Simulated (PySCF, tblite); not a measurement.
# C₅H₇BrFO radical: geometry, infrared bands and EPR parameters

Aim: predict the infrared bands and EPR parameters of C₅H₇BrFO radical (`FC[C@@H]1[CH][C@H](Br)CO1`).

The runs use tblite 0.8.0 and PySCF 2.14.0, with density-fitted response routines of our own; the level of theory stands in each step. All values are computed, except where a source is named. Atoms count from 0, in the outputs and in this text.

**1. The molecule as given**

15 atoms, charge 0, multiplicity 2; geometry from: force field or distance geometry start.

Bonds of the start (Å): F0–C1 1.40, C1–C2 1.49, C2–C3 1.52, C3–C4 1.51, C4–Br5 1.94, C4–C6 1.50, C6–O7 1.41, O7–C2 1.39, C1–H8 1.09, C1–H9 1.11, C2–H10 1.10, C3–H11 1.11, C4–H12 1.10, C6–H13 1.10, C6–H14 1.10.

**2. Relaxing the molecule with GFN2-xTB**

Job settings and geometry (Å):

```
{"job": {"kind": "relax", "xc": "GFN2-xTB", "basis": "xTB"}, "charge": 0, "multiplicity": 2}
F      2.511300    -1.022900    -0.775500
C      2.048600     0.103000    -0.085000
C      0.653100    -0.207700     0.332900
C     -0.142400    -0.429600    -0.942000
C     -1.520500     0.054100    -0.565300
Br    -1.757200     1.745600    -1.493700
C     -1.345500     0.367300     0.888700
O     -0.026300     0.868000     0.902200
H      2.052000     0.922600    -0.800000
H      2.697300     0.341200     0.787000
H      0.662700    -1.089300     0.991700
H     -0.110900    -1.504000    -1.216300
H     -2.322800    -0.662200    -0.783100
H     -1.343000    -0.585100     1.447100
H     -2.060700     1.107000     1.289500
```

On the command line:

```
$ OMP_NUM_THREADS=1 python probes_run.py task.json out
```

The driver reads the jobs from task.json and runs them one after another.

**Question.** This job is followed by: GFN2-xTB harmonic vibrations, gas phase; UKS B3LYP, def2-TZVP-core on Br, pcH-1 on C F H O, non-relativistic, mean-field spin-orbit, GIAO. What will the session give for the following? strongest single infrared mode (GFN2-xTB); zero-point energy (GFN2-xTB); g(iso) (B3LYP); ⟨S²⟩; largest a(iso); potential on the surface of density 0.002 e/bohr³, 1st and 99th percentile; property runs in this session.

As calculated:

```
                                                                  quantity                                            value
                                 strongest single infrared mode (GFN2-xTB)                             1063 cm⁻¹, 93 km/mol
                                              zero-point energy (GFN2-xTB)                                    68.5 kcal/mol
                                                            g(iso) (B3LYP)                                          2.74992
                                                                      ⟨S²⟩                               0.753 (exact 0.75)
                                                            largest a(iso)                           79Br on Br5, -57.0 MHz
potential on the surface of density 0.002 e/bohr³, 1st and 99th percentile                               -1.03 V and 1.40 V
                                             property runs in this session  1, of which 0 failed and 1 gave unsound results
```

In words: Relaxing lowered the energy by 1.478 eV in 92 steps; the close pair that moved most is C4–Br5, from 1.944 to 3.190 Å. The frame itself reshapes: C4···Br5 goes from 1.94 to 3.19 Å. All 39 modes are real, so the xTB geometry is a minimum. Unscaled tight-binding wavenumbers are off by several per cent, some by more. Its intensities can rank the bands wrongly. The structure rearranged or came apart on optimisation; the results belong to the end geometry, not to the formula as drawn. Br5 carries the largest spin population, 0.76 e. The isotropic g lies 747.6 ppt above the free-electron value. These values are not to be trusted: the run shows nearly degenerate orbitals, where second-order g theory doesn't apply. The hyperfine terms hold no scalar relativity, which the heavier nuclei need. Their spin-orbit part is missing too, as the state is near-degenerate. These values are for one conformer; the search (at its own cheap level) found 2 more, at 0.00, 2.98 kcal/mol (those within 0.05 may be mirror or relabelled copies), and measured spectra average over such forms.

Wall time of the runs with 15 atoms in the input: PySCF, 3.9 min. They ran on one thread of Arm Neoverse V2. The hosts were shared with other jobs, which can slow a run.
